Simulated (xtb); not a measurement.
# C4H9Br (1-bromo-2-methylpropane): GFN2-xTB

Aim: the electronic atomisation energy of C4H9Br (1-bromo-2-methylpropane) at GFN2-xTB, from 4 runs. 

Program for the calculation: xtb 6.7.1.

11 further runs of the same task are left out: 11 set aside as unsound or not needed.

## Step 1: Starting point

The species is C4H9Br (14 atoms), meant as a singlet with charge 0. SMILES: `CC(C)CBr`. Geometry: relaxed at GFN2-xTB. This is one conformer, not always the lowest.

Bond lengths: C1–C2 1.529 Å, C2–C3 1.526 Å, C2–C4 1.522 Å, C4–Br5 1.955 Å, C1–H6 1.088 Å, C1–H7 1.088 Å, C1–H8 1.087 Å, C2–H9 1.096 Å, C3–H10 1.087 Å, C3–H11 1.089 Å, C3–H12 1.088 Å, C4–H13 1.089 Å, C4–H14 1.090 Å. Some angles: C1–C2–C3 110.7°, C1–C2–C4 108.7°, C3–C2–C4 111.1°, C2–C4–Br5 112.1°, C1–C2–H9 108.7°, C3–C2–H9 108.9°, C4–C2–H9 108.6°, C2–C1–H6 110.5°, C2–C1–H7 111.0°, C2–C1–H8 110.0°.

## Step 2: Energy and forces at GFN2-xTB

Input file coord:

```
$coord angs
    -0.5686500    -0.6637400     1.2204100  C
     0.0983600     0.3025300     0.2408600  C
     1.3588100    -0.3173700    -0.3542400  C
    -0.9030200     0.6625100    -0.8475900  C
    -0.2462800     2.0936300    -2.0067700  Br
    -0.8621500    -1.5799500     0.7116400  H
    -1.4550200    -0.2165700     1.6656500  H
     0.1226600    -0.9209400     2.0188100  H
     0.3730600     1.2159300     0.7801900  H
     2.0668800    -0.5625300     0.4337000  H
     1.1151600    -1.2309400    -0.8944500  H
     1.8417200     0.3734800    -1.0422800  H
    -1.8376000     1.0302100    -0.4253000  H
    -1.1039400    -0.1862500    -1.5006400  H
$end
```

Launch:

```
xtb coord --json --grad -c 0 -u 0 --parallel 1 | tee run.log
```

Log:

```text
* xtb version 6.7.1
[...]
          :  # basis functions                  35          :
[...]
          :  # electrons                        32          :
[...]
          :  Hamiltonian                  GFN2-xTB          :
[...]
          :  net charge                          0          :
          :  unpaired electrons                  0          :
[...]
   *** convergence criteria satisfied after 12 iterations ***
[...]
         ::                     SUMMARY                     ::
         :::::::::::::::::::::::::::::::::::::::::::::::::::::
         :: total energy             -17.243942173226 Eh    ::
         :: gradient norm              0.000807630080 Eh/a0 ::
         :: HOMO-LUMO gap              5.146254064145 eV    ::
         ::.................................................::
         :: SCC energy               -17.442818666383 Eh    ::
         :: -> isotropic ES            0.007628380523 Eh    ::
         :: -> anisotropic ES          0.002942732759 Eh    ::
         :: -> anisotropic XC          0.005116813179 Eh    ::
         :: -> dispersion             -0.008433001387 Eh    ::
         :: repulsion energy           0.198876493156 Eh    ::
         :: add. restraining           0.000000000000 Eh    ::
         :: total charge               0.000000000000 e     ::
         :::::::::::::::::::::::::::::::::::::::::::::::::::::
[...]
        16        2.0000           -0.4017160             -10.9312 (HOMO)
        17                         -0.2125946              -5.7850 (LUMO)
[...]
          | TOTAL ENERGY              -17.243942173226 Eh   |
          | GRADIENT NORM               0.000807630080 Eh/α |
          | HOMO-LUMO GAP               5.146254064145 eV   |
           -------------------------------------------------
[...]
```

Standard error:

```text
normal termination of xtb
```

Run time: 0.084 s. Hardware: 1 thread of AMD EPYC 7R13 (Zen 3), shared host.

## Step 3: The Br atom: the energy at GFN2-xTB

Input file mol.xyz:

```xyz
1
1-bromo-2-methylpropane
Br     0.00000000     0.00000000     0.00000000
```

Launch:

```
xtb mol.xyz --gfn 2 --scc --uhf 1 --json > xtb.out 2> xtb.err
```

Log:

```text
* xtb version 6.7.1
[...]
          :  # basis functions                  10          :
[...]
          :  # electrons                         7          :
[...]
          :  Hamiltonian                  GFN2-xTB          :
[...]
          :  net charge                          0          :
          :  unpaired electrons                  1          :
[...]
   *** convergence criteria satisfied after 3 iterations ***
[...]
         ::                     SUMMARY                     ::
         :::::::::::::::::::::::::::::::::::::::::::::::::::::
         :: total energy              -4.048339371234 Eh    ::
         :: gradient norm              0.000000000000 Eh/a0 ::
         :: HOMO-LUMO gap             12.636804000000 eV    ::
         ::.................................................::
         :: SCC energy                -4.048339371234 Eh    ::
         :: -> isotropic ES            0.000000000000 Eh    ::
         :: -> anisotropic ES          0.000000000000 Eh    ::
         :: -> anisotropic XC          0.000000000000 Eh    ::
         :: -> dispersion              0.000000000000 Eh    ::
         :: repulsion energy           0.000000000000 Eh    ::
         :: add. restraining           0.000000000000 Eh    ::
         :: total charge               0.000000000000 e     ::
         :::::::::::::::::::::::::::::::::::::::::::::::::::::
[...]
         4        1.6667           -0.4626308             -12.5888 (HOMO)
         5                          0.0017632               0.0480 (LUMO)
[...]
          | TOTAL ENERGY               -4.048339371234 Eh   |
          | GRADIENT NORM               0.000000000000 Eh/α |
          | HOMO-LUMO GAP              12.636804000000 eV   |
           -------------------------------------------------
[...]
```

Standard error:

```text
normal termination of xtb
```

It took 0.067 s on 1 thread of AMD EPYC 7R13 (Zen 3), shared host.

## Step 4: The C atom: the energy at GFN2-xTB

Input file mol.xyz:

```xyz
1

C      0.000000     0.000000     0.000000
```

Launch:

```
xtb mol.xyz --scc -u 2 --json > xtb.out
```

Log:

```text
* xtb version 6.7.1
[...]
          :  # basis functions                   4          :
[...]
          :  # electrons                         4          :
[...]
          :  Hamiltonian                  GFN2-xTB          :
[...]
          :  net charge                          0          :
          :  unpaired electrons                  2          :
[...]
   *** convergence criteria satisfied after 45 iterations ***
[...]
         ::                     SUMMARY                     ::
         :::::::::::::::::::::::::::::::::::::::::::::::::::::
         :: total energy              -1.793296371365 Eh    ::
         :: gradient norm              0.000000000000 Eh/a0 ::
         :: HOMO-LUMO gap              0.000000000000 eV    ::
         ::.................................................::
         :: SCC energy                -1.793296371365 Eh    ::
         :: -> isotropic ES           -0.025000000000 Eh    ::
         :: -> anisotropic ES          0.000000000000 Eh    ::
         :: -> anisotropic XC          0.000000000000 Eh    ::
         :: -> dispersion              0.000000000000 Eh    ::
         :: repulsion energy           0.000000000000 Eh    ::
         :: add. restraining           0.000000000000 Eh    ::
         :: total charge               0.000000000000 e     ::
         :::::::::::::::::::::::::::::::::::::::::::::::::::::
[...]
         3        0.6667           -0.4732266             -12.8772 (HOMO)
         4        0.6667           -0.4732266             -12.8772 (LUMO)
[...]
          | TOTAL ENERGY               -1.793296371365 Eh   |
          | GRADIENT NORM               0.000000000000 Eh/α |
          | HOMO-LUMO GAP               0.000000000000 eV   |
           -------------------------------------------------
[...]
```

Standard error:

```text
normal termination of xtb
```

Wall time 0.06 s (1 thread of AMD EPYC 7R13 (Zen 3), shared host).

## Step 5: The H atom: a single-point energy at GFN2-xTB

Input file .CHRG:

```
0
```

Input file .UHF:

```
1
```

Input file coord:

```
$coord
      0.000000000000      0.000000000000      0.000000000000  h
$end
```

Run the same way, it converges to -0.39348 Eh (log not shown).

## Step 6: Outcome

Level: GFN2-xTB.

| quantity | value |
| --- | --- |
| molecule: total energy | -17.24394 Eh |
| molecule: dipole moment | 4.10 D |
| molecule: HOMO energy | -10.93 eV |
| molecule: LUMO energy | -5.79 eV |
| molecule: HOMO–LUMO gap | 5.15 eV |
| molecule: dispersion energy | -22.14 kJ/mol |
| molecule: largest force on an atom | 0.021 eV/Å |
| molecule: mean polarisability (D4 model) | 70.5 bohr³ |
| Br atom: total energy | -4.04834 Eh |
| Br atom: dipole moment | 0.00 D |
| Br atom: HOMO energy (partly filled) | -12.59 eV |
| Br atom: LUMO energy | 0.05 eV |
| Br atom: mean polarisability (D4 model) | 20.8 bohr³ |
| C atom: total energy | -1.79330 Eh |
| C atom: dipole moment | 0.00 D |
| C atom: HOMO energy (partly filled) | -12.88 eV |
| C atom: LUMO energy | -12.88 eV |
| C atom: mean polarisability (D4 model) | 12.3 bohr³ |
| H atom: total energy | -0.39348 Eh |
| H atom: dipole moment | 0.00 D |
| H atom: HOMO energy (partly filled) | -10.71 eV |
| H atom: mean polarisability (D4 model) | 5.0 bohr³ |
| electronic atomisation energy | 67.513 eV |

**Reading.** The method runs without spin polarisation, so open shells lack the exchange term that lowers high spin: such energies come out too high. Taking the molecule apart into free atoms costs 67.51 eV (6514 kJ/mol), before zero-point energy and without spin-orbit coupling. Tight-binding and semi-empirical models aren't fitted to free atoms, so this value can be far from the true one.
